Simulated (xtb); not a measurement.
# ZnBNH2ClF (SMILES [NH2][Zn][B](F)Cl): GFN2-xTB

Aim: an optimisation with harmonic vibrations of ZnBNH2ClF. 

The calculation is run with xtb 6.7.1.

22 further runs of the same task are left out: 22 set aside as unsound or not needed.

### Step 1. The molecule

ZnBNH2ClF has 7 atoms, charge 0, and is taken as a singlet. SMILES: `[NH2][Zn][B](F)Cl`. The shape comes from GFN2-xTB, which is rough for such elements, and wasn't checked as a minimum. The run starts from this shape.

Bond lengths: N1–Zn2 1.835 Å, Zn2–B3 2.036 Å, B3–F4 1.323 Å, B3–Cl5 1.724 Å, N1–H6 1.011 Å, N1–H7 1.009 Å. Angles: N1–Zn2–B3 141.5°, Zn2–B3–F4 141.9°, Zn2–B3–Cl5 103.7°, F4–B3–Cl5 114.4°, Zn2–N1–H6 121.7°, Zn2–N1–H7 126.1°, H6–N1–H7 105.7°.

### Step 2. An optimisation with harmonic vibrations at GFN2-xTB

geom.xyz reads:

```xyz
7

N     -1.30757     1.17781     0.46166
Zn    -0.15258     0.31198    -0.67146
B      1.15580    -1.24656    -0.72582
F      1.73750    -2.08949    -1.56297
Cl     1.63532    -1.43367     0.91989
H     -1.02570     1.46642     1.38901
H     -2.04277     1.81352     0.18969
```

Launch:

```
$ xtb geom.xyz --ohess vtight | tee geom.out
```

Standard output:

```text
* xtb version 6.7.1
[...]
          :  # basis functions                  28          :
[...]
          :  # electrons                        26          :
[...]
          :  Hamiltonian                  GFN2-xTB          :
[...]
          :  net charge                          0          :
          :  unpaired electrons                  0          :
[...]
   *** convergence criteria satisfied after 20 iterations ***
[...]
   *** GEOMETRY OPTIMIZATION CONVERGED AFTER 7 ITERATIONS ***
[...]
   *** convergence criteria satisfied after 3 iterations ***
[...]
         ::                     SUMMARY                     ::
         :::::::::::::::::::::::::::::::::::::::::::::::::::::
         :: total energy             -15.029081109325 Eh    ::
         :: gradient norm              0.000060000046 Eh/a0 ::
         :: HOMO-LUMO gap              2.147233895696 eV    ::
         ::.................................................::
         :: SCC energy               -15.095708968123 Eh    ::
         :: -> isotropic ES            0.088755186228 Eh    ::
         :: -> anisotropic ES          0.002592742591 Eh    ::
         :: -> anisotropic XC         -0.001390993445 Eh    ::
         :: -> dispersion             -0.003643657947 Eh    ::
         :: repulsion energy           0.066627858798 Eh    ::
         :: add. restraining           0.000000000000 Eh    ::
         :: total charge              -0.000000000000 e     ::
         :::::::::::::::::::::::::::::::::::::::::::::::::::::
[...]
        13        2.0000           -0.3527307              -9.5983 (HOMO)
        14                         -0.2738223              -7.4511 (LUMO)
[...]
     #   Z          covCN         q      C6AA      α(0)
     1   7 N        2.506    -0.473    32.548     8.473
     2  30 Zn       1.871     0.210   122.759    21.643
     3   5 B        2.443     0.387    18.833     7.798
     4   9 F        0.745    -0.229    11.549     4.014
     5  17 Cl       1.033    -0.183   104.925    15.671
     6   1 H        0.860     0.145     1.438     1.878
     7   1 H        0.860     0.144     1.444     1.883
[...]
     #   Z sym  total        # sym  WBO       # sym  WBO       # sym  WBO
 ---------------------------------------------------------------------------
     1   7 N    3.111 --     7 H    0.959     2 Zn   0.959     6 H    0.946
                             3 B    0.216
     2  30 Zn   1.883 --     1 N    0.959     3 B    0.737     5 Cl   0.119
     3   5 B    3.203 --     4 F    1.130     5 Cl   1.112     2 Zn   0.737
                             1 N    0.216
     4   9 F    1.234 --     3 B    1.130
     5  17 Cl   1.306 --     3 B    1.112     2 Zn   0.119
     6   1 H    0.979 --     1 N    0.946
     7   1 H    0.979 --     1 N    0.959
 ---------------------------------------------------------------------------
[...]
molecular dipole:
                 x           y           z       tot (Debye)
 q only:       -0.203       0.443      -0.420
   full:       -0.048       0.511      -0.326       1.544
molecular quadrupole (traceless):
[...]
 projected vibrational frequencies (cm⁻¹)
eigval :       -0.00    -0.00    -0.00    -0.00     0.00     0.00
eigval :       44.69    52.28   108.64   173.98   231.18   256.14
eigval :      396.61   437.69   481.95   515.65   735.79  1205.59
eigval :     1551.46  3440.51  3472.80
 reduced masses (amu)
   1: 33.73   2: 21.35   3: 39.39   4: 44.95   5: 44.61   6: 31.52   7: 26.63   8: 22.57
   9: 39.81  10:  3.07  11: 30.60  12: 12.72  13: 19.37  14: 11.12  15: 17.52  16:  6.75
  17: 15.10  18: 13.52  19:  2.03  20:  1.71  21:  1.90
[...]
         ::                  THERMODYNAMIC                  ::
         :::::::::::::::::::::::::::::::::::::::::::::::::::::
         :: total free energy         -15.033043287956 Eh   ::
         ::.................................................::
         :: total energy              -15.029081109300 Eh   ::
         :: zero point energy           0.029855284086 Eh   ::
         :: G(RRHO) w/o ZPVE           -0.033817462742 Eh   ::
         :: G(RRHO) contrib.           -0.003962178656 Eh   ::
         :::::::::::::::::::::::::::::::::::::::::::::::::::::
[...]
          | TOTAL ENERGY              -15.029081109300 Eh   |
          | TOTAL ENTHALPY            -14.990303334906 Eh   |
          | TOTAL FREE ENERGY         -15.033043287956 Eh   |
          | GRADIENT NORM               0.000060103901 Eh/α |
[...]
```

Standard error:

```text
normal termination of xtb
```

Wall time 0.53 s (1 thread of Intel Xeon Platinum 8175M at 2.50GHz (Skylake/Cascade Lake), shared host).

### Step 3. Summary of results

At GFN2-xTB:

```
                      quantity         value
       total energy at the end  -15.02908 Eh
                 dipole moment        1.54 D
                   HOMO energy      -9.60 eV
                   LUMO energy      -7.45 eV
                 HOMO–LUMO gap       2.15 eV
             dispersion energy  -9.57 kJ/mol
mean polarisability (D4 model)    61.4 bohr³
    lowest harmonic wavenumber       45 cm⁻¹
   highest harmonic wavenumber     3473 cm⁻¹
             zero-point energy   78.4 kJ/mol
```

**Reading.** At the final geometry: Bond lengths: N1–Zn2 1.835 Å, Zn2–B3 2.035 Å, B3–F4 1.322 Å, B3–Cl5 1.725 Å, N1–H6 1.011 Å, N1–H7 1.009 Å. Angles: N1–Zn2–B3 141.5°, Zn2–B3–F4 142.2°, Zn2–B3–Cl5 103.4°, F4–B3–Cl5 114.4°, Zn2–N1–H6 121.5°, Zn2–N1–H7 126.4°, H6–N1–H7 105.8°. All 15 modes are real, so the shape is a minimum at this level.
